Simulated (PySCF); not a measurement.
# C₅H₅Cl₃OZr: NMR shieldings

What do calculations give for the NMR shieldings of C₅H₅Cl₃OZr (`O[c-]12->[Zr+]345([Cl])([Cl])([Cl])<-[cH]([cH]->3[cH]->41)[cH]->52`)?

Programs: PySCF 2.14.0, with routines of our own; each step states its level. All values are computed. Atoms count from 0.

## 1. The starting structure

15 atoms, charge 0, multiplicity 1; geometry from: GFN2-xTB.

## 2. Relaxing the molecule at PBE0-D3(BJ)/def2-SVP

The job: settings as JSON, then the geometry in Å.

```
{"job": {"xc": "PBE0", "basis": "def2-SVP", "d3": "d3bj", "grid": 1, "maxiter": 30, "shake": 0.03, "kind": "geom"}, "charge": 0, "multiplicity": 1}
Zr     0.009210     0.085520    -1.335760
C      0.736860    -0.576850     0.770570
O      1.773270    -1.407810     0.655870
C      0.967570     0.857190     0.748570
C     -0.464540     1.361620     0.705140
C     -1.377500     0.315360     0.734030
C     -0.591050    -0.918450     0.757010
H      1.587630    -2.306340     0.658680
H      1.788890     1.417700     0.930620
H     -0.722740     2.421430     0.876580
H     -2.468880     0.368070     0.865080
H     -1.008940    -1.911120     0.873920
Cl     1.574260     1.198100    -2.487530
Cl    -1.894490     0.992230    -2.475820
Cl     0.057680    -1.972770    -2.232960
```

On the command line:

```sh
OMP_NUM_THREADS=1 python heavy_run.py task.json out
```

One launch serves the whole session: the jobs run in the order shown.

The program printed:

```text
step   0  E = -1695.27545792  max force = 0.140817
step   1  E = -1695.31333550  max force = 0.022163
step   2  E = -1695.31806745  max force = 0.010440
step   3  E = -1695.32132245  max force = 0.008139
step   4  E = -1695.32296341  max force = 0.006170
step   5  E = -1695.32335744  max force = 0.003582
step   6  E = -1695.32356215  max force = 0.001970
step   7  E = -1695.32365306  max force = 0.001887
step   8  E = -1695.32369148  max force = 0.001316
step   9  E = -1695.32370835  max force = 0.000713
step  10  E = -1695.32373110  max force = 0.001144
step  11  E = -1695.32376303  max force = 0.001210
step  12  E = -1695.32379493  max force = 0.000999
step  13  E = -1695.32382470  max force = 0.000886
step  14  E = -1695.32386463  max force = 0.001489
step  15  E = -1695.32393271  max force = 0.002028
step  16  E = -1695.32402773  max force = 0.002311
step  17  E = -1695.32415258  max force = 0.001972
step  18  E = -1695.32431157  max force = 0.001182
step  19  E = -1695.32438828  max force = 0.003060
step  20  E = -1695.32444462  max force = 0.001719
step  21  E = -1695.32447847  max force = 0.001045
step  22  E = -1695.32450898  max force = 0.000653
step  23  E = -1695.32451810  max force = 0.000896
step  24  E = -1695.32452935  max force = 0.000486
step  25  E = -1695.32452688  max force = 0.000331
step  26  E = -1695.32452453  max force = 0.000277
step  27  E = -1695.32452569  max force = 0.000143
step  28  E = -1695.32452821  max force = 0.000094
optimisation converged
```

Run time: 16 min. Hardware: 1 thread of Arm Neoverse V1, shared host; peak memory 0.96 GiB.

Step by step:

```
step  energy from step 0 (eV)  largest force component (eV/Å)
   0                   0.0000                          7.2411
   1                  -1.0307                          1.1397
   2                  -1.1595                          0.5368
   3                  -1.2480                          0.4185
   4                  -1.2927                          0.3173
   5                  -1.3034                          0.1842
   6                  -1.3090                          0.1013
   7                  -1.3115                          0.0970
   8                  -1.3125                          0.0677
   9                  -1.3130                          0.0367
  10                  -1.3136                          0.0588
  11                  -1.3144                          0.0622
  12                  -1.3153                          0.0514
  13                  -1.3161                          0.0456
  14                  -1.3172                          0.0766
  15                  -1.3191                          0.1043
  16                  -1.3217                          0.1188
  17                  -1.3250                          0.1014
  18                  -1.3294                          0.0608
  19                  -1.3315                          0.1574
  20                  -1.3330                          0.0884
  21                  -1.3339                          0.0537
  22                  -1.3347                          0.0336
  23                  -1.3350                          0.0461
  24                  -1.3353                          0.0250
  25                  -1.3352                          0.0170
  26                  -1.3352                          0.0142
  27                  -1.3352                          0.0074
  28                  -1.3353                          0.0048
```

Distances of close pairs at the start and the end, largest changes first:

| bond | before (Å) | after (Å) | change (Å) |
| --- | --- | --- | --- |
| Zr0–C1 | 2.325 | 2.549 | +0.224 |
| Zr0–Cl14 | 2.246 | 2.377 | +0.132 |
| Zr0–Cl12 | 2.239 | 2.353 | +0.113 |
| C3–C4 | 1.519 | 1.423 | -0.096 |
| Zr0–C6 | 2.397 | 2.492 | +0.095 |
| C3–H8 | 1.011 | 1.089 | +0.078 |
| Zr0–C3 | 2.420 | 2.489 | +0.068 |
| C1–C6 | 1.371 | 1.422 | +0.051 |

The end geometry stands in the next job.

```
                         at the end point                value
  point group (found at 0.08 Å tolerance)                   C1
rotational constants (GHz, main isotopes)  0.796, 0.605, 0.589
                        dipole moment (D)                 3.64
```

## 3. NMR shieldings: PBE0/pcSseg-1 Zr:us-x2c-TZVPall-2c Cl:us-pcSseg-1, spin–orbit

The job: settings as JSON, then the geometry in Å.

```
{"job": {"kind": "hnmr", "xc": "PBE0", "basis": {"default": "pcSseg-1", "Zr": "us-x2c-TZVPall-2c", "Cl": "us-pcSseg-1"}, "rel": "so"}, "charge": 0, "multiplicity": 1}
Zr    -0.023525     0.260539    -1.386623
C      0.392277    -0.918040     0.834802
O      0.926162    -2.141600     0.894640
C      1.158523     0.272807     0.803366
C      0.254392     1.370979     0.784482
C     -1.061400     0.858167     0.764250
C     -0.981896    -0.559408     0.762753
H      0.396233    -2.750680     0.360689
H      2.246100     0.320982     0.815740
H      0.532836     2.424591     0.778230
H     -1.979314     1.442397     0.730581
H     -1.821117    -1.254459     0.736457
Cl     1.864283     1.299756    -2.330514
Cl    -1.891914     1.296262    -2.377274
Cl    -0.044409    -1.998411    -2.127581
```

Level: PBE0/pcSseg-1 Zr:us-x2c-TZVPall-2c Cl:us-pcSseg-1 GIAO NMR shielding, X2C with spin-orbit coupling, screened-nuclear two-electron part, Gaussian nuclei, gas phase.

The program printed:

```text
spin-free SCF
coarse grid: 70600 points
cycle   1  E = -5251.2118241640  dE =  1.548e+00  |g| = 7.878e-01  |ddm| = 2.940e+01
cycle   2  E = -5250.7578073789  dE =  4.540e-01  |g| = 1.696e+00  |ddm| = 1.960e+00
cycle   3  E = -5251.3204675927  dE = -5.627e-01  |g| = 3.344e-01  |ddm| = 1.589e+00
cycle   4  E = -5251.3445390149  dE = -2.407e-02  |g| = 1.051e-01  |ddm| = 4.664e-01
cycle   5  E = -5251.3467495167  dE = -2.211e-03  |g| = 3.799e-02  |ddm| = 1.016e-01
cycle   6  E = -5251.3470313127  dE = -2.818e-04  |g| = 5.092e-03  |ddm| = 3.778e-02
cycle   7  E = -5251.3470358744  dE = -4.562e-06  |g| = 2.752e-03  |ddm| = 7.260e-03
final grid: 143752 points
cycle   8  E = -5251.3462189934  dE =  1.834e-06  |g| = 4.199e-03  |ddm| = 7.083e-03
cycle   9  E = -5251.3462118596  dE =  7.134e-06  |g| = 6.685e-03  |ddm| = 1.060e-02
cycle  10  E = -5251.3462232095  dE = -1.135e-05  |g| = 5.342e-04  |ddm| = 6.826e-03
cycle  11  E = -5251.3462232659  dE = -5.643e-08  |g| = 2.010e-04  |ddm| = 6.385e-04
cycle  12  E = -5251.3462232731  dE = -7.189e-09  |g| = 1.053e-04  |ddm| = 2.710e-04
cycle  13  E = -5251.3462232755  dE = -2.326e-09  |g| = 1.740e-05  |ddm| = 1.180e-04
converged SCF energy = -5251.3462232755
two-component SCF
cycle   1  E = -5251.1851526059  dE = -5.251e+03  |FDS-SDF| = 1.742e+01
cycle   2  E = -5251.5369398215  dE = -3.518e-01  |FDS-SDF| = 1.502e-01
cycle   3  E = -5251.5370990820  dE = -1.593e-04  |FDS-SDF| = 4.178e-03
cycle   4  E = -5251.5371024525  dE = -3.371e-06  |FDS-SDF| = 2.343e-03
cycle   5  E = -5251.5371029869  dE = -5.343e-07  |FDS-SDF| = 1.066e-03
cycle   6  E = -5251.5371032890  dE = -3.022e-07  |FDS-SDF| = 5.249e-04
cycle   7  E = -5251.5371034016  dE = -1.125e-07  |FDS-SDF| = 8.265e-05
cycle   8  E = -5251.5371034078  dE = -6.224e-09  |FDS-SDF| = 3.568e-05
converged, E = -5251.5371034078

Field gradients (au) and densities at the nuclei (bohr^-3)
atom        Vxx        Vyy        Vzz        centre      nuclear mean
  0 Zr    -0.1794    -0.3085     0.4879      67654.750      67510.782
  1 C      0.0509     0.2497    -0.3006        114.552        114.552
  2 O     -0.0415    -1.7344     1.7758        282.165        282.164
  3 C     -0.0679    -0.1372     0.2051        114.611        114.611
  4 C     -0.0958    -0.1504     0.2462        114.610        114.610
  5 C     -0.0983    -0.1701     0.2684        114.621        114.621
  6 C     -0.0665    -0.1218     0.1883        114.607        114.607
  7 H     -0.1856    -0.2501     0.4357          0.351          0.351
  8 H     -0.1458    -0.1645     0.3104          0.371          0.371
  9 H     -0.1457    -0.1632     0.3089          0.373          0.373
 10 H     -0.1453    -0.1639     0.3092          0.374          0.374
 11 H     -0.1430    -0.1664     0.3094          0.372          0.372
 12 Cl    -0.1277    -0.4674     0.5952       3266.587       3266.486
 13 Cl    -0.1546    -0.4784     0.6330       3266.583       3266.482
 14 Cl    -0.2362    -0.4583     0.6945       3266.548       3266.447
without picture change
  0 Zr                           0.5117                    117506.976

Core orbital energies (eV)
atom   shell        mean    spread
  0 Zr 1s       -17874.977   0.000
  0 Zr 2s        -2496.205   0.000
  0 Zr 3s         -418.064   0.000
  0 Zr 4s          -59.191   0.000
  0 Zr 2p1/2     -2282.950   0.000
  0 Zr 2p3/2     -2197.254   0.006
  0 Zr 3p1/2      -338.339   0.000
  0 Zr 3p3/2      -324.491   0.018
  0 Zr 4p1/2       -37.163   0.000
  0 Zr 4p3/2       -35.378   0.021
  0 Zr 3d3/2      -184.023   0.015
  0 Zr 3d5/2      -181.556   0.019
 12 Cl 1s        -2776.984   0.000
 12 Cl 2s         -260.830   0.000
 12 Cl 3s          -22.862   0.000
 12 Cl 2p1/2      -198.490   0.000
 12 Cl 2p3/2      -196.816   0.040
 13 Cl 1s        -2776.993   0.000
 13 Cl 2s         -260.839   0.000
 13 Cl 3s          -22.872   0.000
 13 Cl 2p1/2      -198.499   0.000
 13 Cl 2p3/2      -196.825   0.041
 14 Cl 1s        -2777.074   0.000
 14 Cl 2s         -260.920   0.000
 14 Cl 3s          -22.953   0.000
 14 Cl 2p1/2      -198.580   0.000
 14 Cl 2p3/2      -196.906   0.043

vertical triplet (scalar unrestricted SCF): 3.773 eV

Shielding tensors (ppm)
atom      isotropic    diamagn.    paramagn.     s11        s22        s33       span
  0 Zr     1712.16     3543.59    -1831.43    1216.10    1945.76    1974.61     758.50
  1 C        29.24      248.03     -218.78     -23.28       7.67     103.34     126.62
  2 O       225.98      386.26     -160.28     155.60     216.19     306.15     150.55
  3 C        74.83      251.44     -176.61      24.41      46.84     153.25     128.84
  4 C        68.72      251.76     -183.04       4.75      41.87     159.55     154.80
  5 C        67.40      250.92     -183.52      -1.38      43.48     160.11     161.49
  6 C        76.72      252.45     -175.73      32.05      45.15     152.96     120.91
  7 H        26.74       31.70       -4.96      18.35      26.06      35.82      17.47
  8 H        25.05       31.65       -6.60      22.68      24.47      28.01       5.33
  9 H        25.09       31.38       -6.29      22.91      23.77      28.60       5.68
 10 H        24.70       31.58       -6.88      22.48      23.85      27.76       5.28
 11 H        25.72       31.73       -6.01      23.30      25.14      28.70       5.40
 12 Cl      494.54     1131.68     -637.14      62.98     506.21     914.42     851.45
 13 Cl      517.94     1131.64     -613.69      80.14     551.46     922.22     842.08
 14 Cl      546.62     1132.56     -585.93     125.66     609.51     904.70     779.04
```

Run time: 16 min. Hardware: 1 thread of Arm Neoverse V1, shared host; peak memory 2.4 GiB.

Key values:

| quantity | value |
| --- | --- |
| energy from spin-orbit coupling | -0.1909 Eh |

## 4. NMR shieldings: PBE0/pcSseg-1 Zr:us-x2c-TZVPall-2c Cl:us-pcSseg-1, spin-free

Settings changed since step 3:

```diff
@@ -1,2 +1,2 @@
-{"job": {"kind": "hnmr", "xc": "PBE0", "basis": {"default": "pcSseg-1", "Zr": "us-x2c-TZVPall-2c", "Cl": "us-pcSseg-1"}, "rel": "so"}, "charge": 0, "multiplicity": 1}
+{"job": {"kind": "hnmr", "xc": "PBE0", "basis": {"default": "pcSseg-1", "Zr": "us-x2c-TZVPall-2c", "Cl": "us-pcSseg-1"}, "rel": "sf"}, "charge": 0, "multiplicity": 1}
 Zr    -0.023525     0.260539    -1.386623
```

With the program's defaults for keys left out, this is: PBE0/pcSseg-1 Zr:us-x2c-TZVPall-2c Cl:us-pcSseg-1 GIAO NMR shielding, spin-free X2C, Gaussian nuclei, gas phase.

The program printed:

```text
spin-free SCF
coarse grid: 70600 points
cycle   1  E = -5251.2118241640  dE =  1.548e+00  |g| = 7.878e-01  |ddm| = 2.940e+01
cycle   2  E = -5250.7578073789  dE =  4.540e-01  |g| = 1.696e+00  |ddm| = 1.960e+00
cycle   3  E = -5251.3204675927  dE = -5.627e-01  |g| = 3.344e-01  |ddm| = 1.589e+00
cycle   4  E = -5251.3445390149  dE = -2.407e-02  |g| = 1.051e-01  |ddm| = 4.664e-01
cycle   5  E = -5251.3467495167  dE = -2.211e-03  |g| = 3.799e-02  |ddm| = 1.016e-01
cycle   6  E = -5251.3470313127  dE = -2.818e-04  |g| = 5.092e-03  |ddm| = 3.778e-02
cycle   7  E = -5251.3470358744  dE = -4.562e-06  |g| = 2.752e-03  |ddm| = 7.260e-03
final grid: 143752 points
cycle   8  E = -5251.3462189934  dE =  1.834e-06  |g| = 4.199e-03  |ddm| = 7.083e-03
cycle   9  E = -5251.3462118596  dE =  7.134e-06  |g| = 6.685e-03  |ddm| = 1.060e-02
cycle  10  E = -5251.3462232095  dE = -1.135e-05  |g| = 5.342e-04  |ddm| = 6.826e-03
cycle  11  E = -5251.3462232659  dE = -5.643e-08  |g| = 2.010e-04  |ddm| = 6.385e-04
cycle  12  E = -5251.3462232731  dE = -7.189e-09  |g| = 1.053e-04  |ddm| = 2.710e-04
cycle  13  E = -5251.3462232755  dE = -2.326e-09  |g| = 1.740e-05  |ddm| = 1.180e-04
converged SCF energy = -5251.3462232755
check of the scalar solution
cycle   1  E = -5251.3462232755  dE = -5.251e+03  |FDS-SDF| = 1.430e+00
cycle   2  E = -5251.3463906501  dE = -1.674e-04  |FDS-SDF| = 8.724e-04
cycle   3  E = -5251.3463906498  dE =  2.956e-10  |FDS-SDF| = 6.541e-05
converged, E = -5251.3463906498

Field gradients (au) and densities at the nuclei (bohr^-3)
atom        Vxx        Vyy        Vzz        centre      nuclear mean
  0 Zr    -0.1790    -0.3081     0.4872      67638.939      67494.972
  1 C      0.0509     0.2497    -0.3006        114.552        114.552
  2 O     -0.0415    -1.7344     1.7759        282.165        282.164
  3 C     -0.0679    -0.1372     0.2050        114.611        114.611
  4 C     -0.0958    -0.1503     0.2461        114.610        114.610
  5 C     -0.0983    -0.1701     0.2684        114.621        114.621
  6 C     -0.0665    -0.1218     0.1883        114.607        114.607
  7 H     -0.1856    -0.2501     0.4357          0.351          0.351
  8 H     -0.1458    -0.1645     0.3104          0.371          0.371
  9 H     -0.1457    -0.1632     0.3089          0.373          0.373
 10 H     -0.1453    -0.1639     0.3092          0.374          0.374
 11 H     -0.1430    -0.1664     0.3094          0.372          0.372
 12 Cl    -0.1273    -0.4672     0.5945       3266.602       3266.501
 13 Cl    -0.1542    -0.4782     0.6324       3266.599       3266.498
 14 Cl    -0.2359    -0.4580     0.6939       3266.564       3266.463
without picture change
  0 Zr                           0.5112                    117508.808

Core orbital energies (eV)
atom   shell        mean    spread
  0 Zr 1s       -17875.425   0.000
  0 Zr 2s        -2496.292   0.000
  0 Zr 3s         -418.085   0.000
  0 Zr 4s          -59.197   0.000
  0 Zr 2p        -2225.195   0.011
  0 Zr 3p         -329.008   0.030
  0 Zr 4p          -35.961   0.032
  0 Zr 3d         -182.551   0.022
 12 Cl 1s        -2776.983   0.000
 12 Cl 2s         -260.829   0.000
 12 Cl 3s          -22.862   0.000
 12 Cl 2p         -197.373   0.066
 13 Cl 1s        -2776.992   0.000
 13 Cl 2s         -260.838   0.000
 13 Cl 3s          -22.872   0.000
 13 Cl 2p         -197.382   0.068
 14 Cl 1s        -2777.072   0.000
 14 Cl 2s         -260.919   0.000
 14 Cl 3s          -22.953   0.000
 14 Cl 2p         -197.463   0.068

Shielding tensors (ppm)
atom      isotropic    diamagn.    paramagn.     s11        s22        s33       span
  0 Zr     1337.84     3761.04    -2423.20     844.96    1570.19    1598.37     753.40
  1 C        28.40      247.85     -219.46     -23.49       6.11     102.57     126.06
  2 O       224.98      386.01     -161.04     154.16     215.42     305.35     151.19
  3 C        74.63      251.29     -176.66      24.65      46.05     153.20     128.55
  4 C        68.66      251.61     -182.95       5.03      41.27     159.68     154.65
  5 C        66.99      250.80     -183.80      -1.16      42.63     159.51     160.66
  6 C        76.59      252.28     -175.69      32.16      44.43     153.18     121.01
  7 H        26.72       31.68       -4.96      18.27      25.98      35.91      17.64
  8 H        25.07       31.65       -6.59      22.70      24.51      27.99       5.29
  9 H        25.08       31.39       -6.31      22.85      23.83      28.56       5.71
 10 H        24.70       31.58       -6.88      22.54      23.82      27.74       5.20
 11 H        25.72       31.73       -6.01      23.27      25.21      28.68       5.40
 12 Cl      460.74     1150.56     -689.82      25.68     473.22     883.31     857.64
 13 Cl      484.18     1150.52     -666.34      42.59     518.45     891.50     848.90
 14 Cl      513.51     1151.44     -637.93      88.40     577.88     874.25     785.85
```

It took 4.3 min on 1 thread of Arm Neoverse V1, shared host; peak memory 1.7 GiB.

## 5. Shieldings side by side

| run | Zr0 | Cl12 | Cl13 | Cl14 | O2 | C1 | C5 | time |
| --- | --- | --- | --- | --- | --- | --- | --- | --- |
| step 3, PBE0/pcSseg-1 Zr:us-x2c-TZVPall-2c Cl:us-pcSseg-1, spin–orbit | 1712.2 | 494.5 | 517.9 | 546.6 | 226.0 | 29.2 | 67.4 | 16 min |
| step 4, PBE0/pcSseg-1 Zr:us-x2c-TZVPall-2c Cl:us-pcSseg-1, spin-free | 1337.8 | 460.7 | 484.2 | 513.5 | 225.0 | 28.4 | 67.0 | 4.3 min |

## 6. Summary of results

| quantity | value |
| --- | --- |
| point group | C1 |
| rotational constants (main isotopes) | 0.80, 0.60, 0.59 GHz |
| energy from spin-orbit coupling (step 3, PBE0/pcSseg-1 Zr:us-x2c-TZVPall-2c Cl:us-pcSseg-1, spin–orbit) | -0.1909 Eh |
| shieldings (step 3, PBE0/pcSseg-1 Zr:us-x2c-TZVPall-2c Cl:us-pcSseg-1, spin–orbit) | Zr0 1712.2, C1 29.2, O2 226.0, C3 74.8, C4 68.7, C5 67.4, C6 76.7, Cl12 494.5, Cl13 517.9, Cl14 546.6 ppm |
| shieldings (step 4, PBE0/pcSseg-1 Zr:us-x2c-TZVPall-2c Cl:us-pcSseg-1, spin-free) | Zr0 1337.8, C1 28.4, O2 225.0, C3 74.6, C4 68.7, C5 67.0, C6 76.6, Cl12 460.7, Cl13 484.2, Cl14 513.5 ppm |

**Reading.** The start was shaken at random, so part of the energy gained undoes that. Relaxing lowered the energy by 1.335 eV in 28 steps; the close pair that moved most is Zr0–C1, from 2.325 to 2.549 Å. A contracted two-component basis is stiff near heavy nuclei, so the absolute shieldings of the heavy atoms from it are rough. Zr0 moves most between the runs, by 374 ppm; the labels say what changes from run to run.
